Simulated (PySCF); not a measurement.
# C₆H₁₁P: runs on many settings, part 2 of 2

PySCF 2.14.0. Atoms count from 0. Earlier steps stand in the parts before.

## 5. Excited states and response: OPBE/IGLO-II

The job: settings as JSON, then the geometry in Å.

```
{"job": {"kind": "uv", "xc": "OPBE", "basis": "IGLO-II", "nstates": 25, "ntriplets": 2, "tda": true, "scf": {"guess": "sap"}, "grid": 4}, "charge": 0, "multiplicity": 1}
C     -2.891065     0.589313    -0.050379
C     -1.887487    -0.264039     0.721260
C     -0.691598    -0.551713    -0.085428
C     -0.079483    -0.391423    -1.231268
P      0.916958    -1.450094    -0.108683
C      2.059515    -0.162533     0.675916
C      2.812972     0.643716    -0.372685
H     -3.768576     0.786099     0.561042
H     -2.443657     1.539378    -0.333576
H     -3.205004     0.075474    -0.955916
H     -1.583840     0.247110     1.640376
H     -2.344610    -1.212942     1.019229
H     -0.141871     0.035289    -2.207031
H      2.766452    -0.705480     1.308477
H      1.473329     0.498657     1.319889
H      3.508003     1.336878     0.098559
H      3.376032    -0.017424    -1.029021
H      2.115170     1.215770    -0.982418
```

With the program's defaults for keys left out, this is: TDA OPBE/IGLO-II, vertical, gas phase, core orbitals frozen in the response.

What it wrote:

```text
final grid: 373512 points
cycle   1  E = -544.4239787917  dE =  2.664e+01  |g| = 7.615e+00  |ddm| = 3.915e+01
cycle   2  E = -470.5344949611  dE =  7.389e+01  |g| = 1.619e+01  |ddm| = 5.320e+01
cycle   3  E = -562.6162822004  dE = -9.208e+01  |g| = 7.142e+00  |ddm| = 3.676e+01
cycle   4  E = -537.0764342986  dE =  2.554e+01  |g| = 8.938e+00  |ddm| = 1.910e+01
cycle   5  E = -573.7140788624  dE = -3.664e+01  |g| = 2.604e+00  |ddm| = 1.900e+01
cycle   6  E = -575.7463780841  dE = -2.032e+00  |g| = 1.591e+00  |ddm| = 3.887e+00
cycle   7  E = -576.2462846706  dE = -4.999e-01  |g| = 9.180e-01  |ddm| = 2.544e+00
cycle   8  E = -576.3750486932  dE = -1.288e-01  |g| = 5.706e-01  |ddm| = 1.144e+00
cycle   9  E = -576.4544614910  dE = -7.941e-02  |g| = 1.843e-01  |ddm| = 6.344e-01
cycle  10  E = -576.4629135867  dE = -8.452e-03  |g| = 5.387e-02  |ddm| = 2.475e-01
cycle  11  E = -576.4637647540  dE = -8.512e-04  |g| = 1.771e-02  |ddm| = 8.550e-02
cycle  12  E = -576.4638420433  dE = -7.729e-05  |g| = 5.610e-03  |ddm| = 2.068e-02
cycle  13  E = -576.4638491158  dE = -7.072e-06  |g| = 1.736e-03  |ddm| = 5.881e-03
cycle  14  E = -576.4638498786  dE = -7.628e-07  |g| = 3.934e-04  |ddm| = 1.749e-03
cycle  15  E = -576.4638499142  dE = -3.557e-08  |g| = 1.290e-04  |ddm| = 4.558e-04
cycle  16  E = -576.4638499183  dE = -4.073e-09  |g| = 3.881e-05  |ddm| = 1.769e-04
cycle  17  E = -576.4638499186  dE = -3.811e-10  |g| = 6.270e-06  |ddm| = 4.680e-05
converged SCF energy = -576.4638499186

Static polarisability (au): isotropic 91.191, principal 76.447 82.538 114.590

Singlet excitations
state   eV       nm        f      main configurations
  1   4.6958    264.0   0.00669   H->L 0.93
  2   5.2294    237.1   0.00879   H->L+1 0.96
  3   5.6166    220.7   0.00431   H-1->L 0.95
  4   5.9467    208.5   0.00831   H->L+2 0.93
  5   6.3993    193.7   0.01387   H->L+3 0.74, H->L+4 0.10
  6   6.6633    186.1   0.00839   H-2->L 0.69, H-2->L+1 0.13, H-3->L 0.12
  7   6.7847    182.7   0.06487   H-1->L+1 0.45, H->L+4 0.32
  8   6.8576    180.8   0.03732   H->L+4 0.38, H->L+5 0.32, H-2->L+1 0.13
  9   7.0209    176.6   0.02232   H-1->L+2 0.53, H->L+5 0.30, H->L+6 0.10
 10   7.0564    175.7   0.02436   H->L+6 0.33, H-1->L+2 0.29, H->L+5 0.16
 11   7.1563    173.3   0.02703   H-2->L+1 0.42, H->L+6 0.16, H-1->L+3 0.16
 12   7.2643    170.7   0.08165   H->L+6 0.26, H-1->L+3 0.24, H->L+7 0.14
 13   7.3267    169.2   0.03999   H-1->L+3 0.51, H->L+7 0.17, H-3->L 0.10
 14   7.4326    166.8   0.05519   H->L+7 0.60, H-4->L 0.08
 15   7.5292    164.7   0.01559   H->L+8 0.72, H-4->L 0.13
 16   7.5684    163.8   0.04094   H-4->L 0.67, H->L+8 0.17
 17   7.7074    160.9   0.00987   H->L+9 0.61, H-3->L+1 0.27
 18   7.7184    160.6   0.02638   H-3->L+1 0.39, H->L+9 0.32, H-3->L 0.11
 19   7.8684    157.6   0.01304   H->L+10 0.60, H-2->L+2 0.19
 20   7.8932    157.1   0.01216   H-1->L+4 0.40, H-2->L+2 0.32, H->L+10 0.20
 21   7.9742    155.5   0.12913   H-1->L+4 0.36, H-2->L+2 0.29, H-1->L+5 0.12
 22   8.0031    154.9   0.03444   H-4->L+1 0.33, H-3->L+1 0.14, H-6->L 0.14
 23   8.0586    153.9   0.00270   H-1->L+5 0.68, H-4->L+1 0.13
 24   8.0821    153.4   0.01685   H-5->L 0.92
 25   8.1218    152.7   0.01964   H-4->L+1 0.46, H-1->L+6 0.16, H-6->L 0.14

Triplet excitations (Tamm-Dancoff, eV): 3.8574 4.4265
```

Wall time 82 s (1 thread of Intel Xeon Platinum 8488C, shared host); peak memory 0.76 GiB.

This run: HOMO -5.08 eV, LUMO -0.74 eV; lowest singlet 4.70 eV.

## 6. Nuclear shieldings: PBE0/MINI

Settings changed since step 5:

```diff
@@ -1,2 +1,2 @@
-{"job": {"kind": "uv", "xc": "OPBE", "basis": "IGLO-II", "nstates": 25, "ntriplets": 2, "tda": true, "scf": {"guess": "sap"}, "grid": 4}, "charge": 0, "multiplicity": 1}
+{"job": {"kind": "nmr", "xc": "PBE0", "basis": "MINI", "pop": true}, "charge": 0, "multiplicity": 1}
 C     -2.891065     0.589313    -0.050379
```

Level: GIAO PBE0/MINI NMR shielding, non-relativistic, gas phase.

What it wrote:

```text
coarse grid: 14960 points
cycle   1  E = -572.3793583562  dE =  8.762e-01  |g| = 1.937e-01  |ddm| = 6.266e+00
cycle   2  E = -572.3833093580  dE = -3.951e-03  |g| = 1.717e-01  |ddm| = 6.575e-01
cycle   3  E = -572.3925977123  dE = -9.288e-03  |g| = 4.891e-02  |ddm| = 3.491e-01
cycle   4  E = -572.3932238878  dE = -6.262e-04  |g| = 2.152e-02  |ddm| = 1.017e-01
cycle   5  E = -572.3933698435  dE = -1.460e-04  |g| = 3.083e-03  |ddm| = 3.778e-02
cycle   6  E = -572.3933733176  dE = -3.474e-06  |g| = 5.658e-04  |ddm| = 6.757e-03
final grid: 138272 points
cycle   7  E = -572.4015744079  dE = -1.261e-05  |g| = 4.367e-03  |ddm| = 2.199e-02
cycle   8  E = -572.4015747315  dE = -3.236e-07  |g| = 4.275e-03  |ddm| = 1.630e-02
cycle   9  E = -572.4015811294  dE = -6.398e-06  |g| = 8.534e-04  |ddm| = 8.772e-03
cycle  10  E = -572.4015813550  dE = -2.256e-07  |g| = 1.698e-04  |ddm| = 1.486e-03
cycle  11  E = -572.4015813651  dE = -1.008e-08  |g| = 3.884e-05  |ddm| = 3.647e-04
cycle  12  E = -572.4015813657  dE = -5.591e-10  |g| = 1.039e-05  |ddm| = 9.600e-05
converged SCF energy = -572.4015813657

GIAO shielding tensors (ppm)
atom      isotropic    diamagn.    paramagn.     s11        s22        s33       span
  0 C      204.657     237.344     -32.688    198.763    201.671    213.536     14.773
  1 C      198.549     234.485     -35.936    187.488    202.008    206.150     18.662
  2 C      111.505     246.312    -134.807     -4.008    115.301    223.221    227.229
  3 C      125.127     253.902    -128.774      2.319    139.794    233.268    230.949
  4 P      710.147     958.435    -248.288    472.468    520.788   1137.186    664.717
  5 C      205.299     236.845     -31.547    190.849    206.660    218.387     27.538
  6 C      207.303     238.283     -30.979    199.954    206.965    214.991     15.037
  7 H       29.356      29.229       0.127     23.038     26.020     39.011     15.973
  8 H       29.348      22.905       6.443     23.634     28.075     36.334     12.700
  9 H       29.322      26.121       3.201     23.813     27.469     36.685     12.872
 10 H       28.363      23.801       4.562     21.461     27.838     35.790     14.330
 11 H       28.243      27.786       0.457     21.231     27.143     36.354     15.123
 12 H       23.193      26.848      -3.655     19.353     23.907     26.318      6.966
 13 H       29.640      30.600      -0.960     23.198     27.610     38.112     14.915
 14 H       29.971      22.835       7.136     22.538     30.383     36.993     14.455
 15 H       29.713      28.842       0.871     23.201     25.904     40.034     16.834
 16 H       30.019      28.189       1.830     24.808     27.538     37.712     12.904
 17 H       30.215      22.149       8.066     23.454     31.159     36.032     12.577
```

It took 5 s on 1 thread of Intel Xeon Platinum 8488C, shared host; peak memory 0.48 GiB.

Key values: δ C2 115.2, C3 101.6, C1 28.2, C0 22.1, H12 7.53, H10 2.42 ppm (means over like atoms).

## 7. Run by run: electronic excitations

Excitations and ground-state properties, with basis size and wall time:

```tsv
run	lowest singlet (eV)	brightest (eV)	f	gap (eV)	α (Å³)	μ (D)	functions	time
B3LYP/ANO-RCC-VDZP	5.02	6.93	0.106	5.92	13.35	1.94	157	43 s
X3LYP/def2-SVPD in acetonitrile	5.03	5.30	0.031	6.18	20.22	2.59	232	38 s
OPBE/IGLO-II	4.70	7.97	0.129	4.34	13.51	1.93	233	82 s
```

## 8. Run by run: NMR shifts

Shifts (ppm) of some atoms, chosen among heavy atoms and hydrogens apart, means over like atoms, with basis size and wall time:

```tsv
run	C2	C3	C5	C6	H10	H13	P4	functions	time
WP04/pcSseg-1	146.8	117.1	30.0	12.0	2.72	0.59	85.0	181	28 s
PBE0/MINI	115.2	101.6	21.4	19.4	2.42	0.92	120.2	50	5 s
```

## 9. Summary of results

The summary covers parts 1 to 2.

```
                                                                  quantity                                            value
                                       lowest singlet (B3LYP/ANO-RCC-VDZP)                      5.02 eV (247 nm), f = 0.004
                                  brightest single state of those computed                     state 12, 6.93 eV, f = 0.106
                                                            lowest triplet                                          4.12 eV
potential on the surface of density 0.002 e/bohr³, 1st and 99th percentile                               -1.05 V and 0.89 V
                                    ¹³C shifts against TMS (WP04/pcSseg-1)         146.8, 117.1, 30.0, 29.5, 17.0, 12.0 ppm
    ¹H shifts against TMS (WP04/pcSseg-1, means over atoms taken as alike)                 7.32, 2.72, 1.40, 0.79, 0.59 ppm
                                    ³¹P shifts against PH3 (WP04/pcSseg-1)                                         85.0 ppm
                                               range of the lowest singlet                                  4.70 to 5.03 eV
                                                  range of the shift of P4                                85.0 to 120.2 ppm
                                             property runs in this session  5, of which 0 failed and 1 gave unsound results
```

**Reading.** Single values in the summary come from the first sound run of each kind (B3LYP/ANO-RCC-VDZP; WP04/pcSseg-1), which need not be the best level. The first singlet state (HOMO→LUMO+1 0.48, HOMO→LUMO 0.47) lies at 5.02 eV and is weak; of the 12 states computed, the strongest absorption comes from state 12 at 6.93 eV (the last computed, so partners may be missing). The lowest triplet lies 0.90 eV below the lowest singlet. At B3LYP/ANO-RCC-VDZP, states above −ε(HOMO) (5.94 eV) lie where TDDFT describes them poorly and they hang on the basis; the brightest is among them. The basis of B3LYP/ANO-RCC-VDZP has no diffuse functions, so Rydberg states are missing and the high states are unreliable. The most deshielded hydrogen is H12 (hydrogen on an alkene CH), at 7.32 ppm: olefinic region. At WP04/pcSseg-1: The largest span, 820 ppm, is at P4, where the paramagnetic term is -500 ppm. The lowest singlet runs from 4.70 eV (OPBE/IGLO-II) to 5.03 eV (X3LYP/def2-SVPD in acetonitrile), while the orbital gap spans 4.34 to 6.18 eV. Some runs use the Tamm-Dancoff approximation and others full TDDFT, which shifts states apart from functional and basis. The lowest state need not be the same one in every run. The runs solved for a few states only, so the brightest column depends on that window. Across the 2 runs the shift of P4 moves most, between 85.0 (WP04/pcSseg-1) and 120.2 ppm (PBE0/MINI). A minimal basis is unusable for shieldings, so that end is no result.
